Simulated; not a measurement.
# Nb5N: what a guessed cell relaxes into, part 4 of 4

Aim: relax a trial structure of Nb5N and see where it ends.

DFT PBE, scalar-relativistic, plane waves, PAW. Earlier steps stand in the parts before.

### Step 5. Changed: chi_scale 0.0

input.yaml

```yaml
crystal:
  lattice:
    - [5.0454917166, 0.0, 0.0]
    - [-2.5227458583, 4.3695240012, 0.0]
    - [0.0, 0.0, 5.2076237233]
  atoms:
    - { symbol: Nb, position: [0.3333333333, 0.6666666667, 0.0] }
    - { symbol: Nb, position: [0.6666666667, 0.3333333333, 0.0] }
    - { symbol: Nb, position: [0.5, 0.0, 0.5] }
    - { symbol: Nb, position: [0.5, 0.5, 0.5] }
    - { symbol: Nb, position: [0.0, 0.5, 0.5] }
    - { symbol: "N", position: [0.0, 0.0, 0.0] }
basis:
  ecutwfc: 420
kpoints:
  mp_grid: { grid: [12, 12, 8] }
hamiltonian:
  xc: pbe
scf:
  occupations: { method: gaussian, width: 0.1 }
  initial_density: { chi_scale: 0.0 }
output:
  forces: true
  eigenvalues: true
  stress: true
```

Run with:

```bash
$ dft run input.yaml --threads 1 --pin off --max-ram 2560MiB --backend cpu --events-out ev --progress --plain --runs-dir out
```

Output (excerpt; [...] marks lines left out):

```text
Warning: RAYON_NUM_THREADS=1 ignored (pool sized by the plan → 1); use --threads N
[...]
Pseudopotentials: kind: paw
Pseudopotential: Nb, paw, valence charge 13, recommended cutoff 420 eV (normal), Nb.paw
Pseudopotential: N, paw, valence charge 5, recommended cutoff 420 eV (normal), N.paw
Functional definition: PBE
[...]
Crystal: 6 atoms, lattice volume = 114.809 Å³
[...]
  atom   3  Nb    -0.00000000     0.00000000     0.00000000
  atom   4  Nb     0.00000000     0.00000000     0.00000000
  atom   5  Nb     0.00000000     0.00000000     0.00000000
  atom   6  N     -0.00000000    -0.00000000     0.00000000
[...]
--- Stress (GPa, compression-positive) ---
       -0.000149       0.000000       0.000000
        0.000000      -0.000149       0.000000
        0.000000       0.000000       0.005546
  P = ⅓ Tr σ = 0.0017 GPa (0.017 kbar)
--- Band table (eV; the first three rows and the last of 95) ---
[...]
```

Run time: 27 s. Hardware: 1 thread of Arm Neoverse V1, shared host; peak memory 0.55 GiB.

```
    run     ending  energy change  pressure (GPa)  gap (eV)  force (eV/Å)  cycles     time
 step 4  converged              0             0.0      0.00          0.00       -  2.5 min
variant  converged   0.0 meV/atom             0.0      0.00          0.00       9     27 s
```

With the changed start the energy agrees within 0.5 meV/atom.

### Step 6. What came out

This closing draws on all 4 parts. Changes of volume or cell count from the first structure of part 1.

| quantity | value |
| --- | --- |
| symmetry at the end (tolerance 0.05 Å) | space group P6/mmm (No. 191) |
| conventional cell | a = 5.045 Å, b = 5.045 Å, c = 5.208 Å, α = 90.00°, β = 90.00°, γ = 120.00° |
| volume | 19.13 Å³/atom |
| energy over the elements (uncorrected; H, N, O, F and Cl as molecules) | +1.52 eV/atom |
| gap on the mesh | none (metal) |

The space group P6/mmm (No. 191) is kept, and the volume per atom grows by 13.7 % from the first guess. The formation energy is positive, so the separate elements lie lower. No finished test with a distortion of lower symmetry is shown, so the end may be a saddle point. Other magnetic orders were not searched.
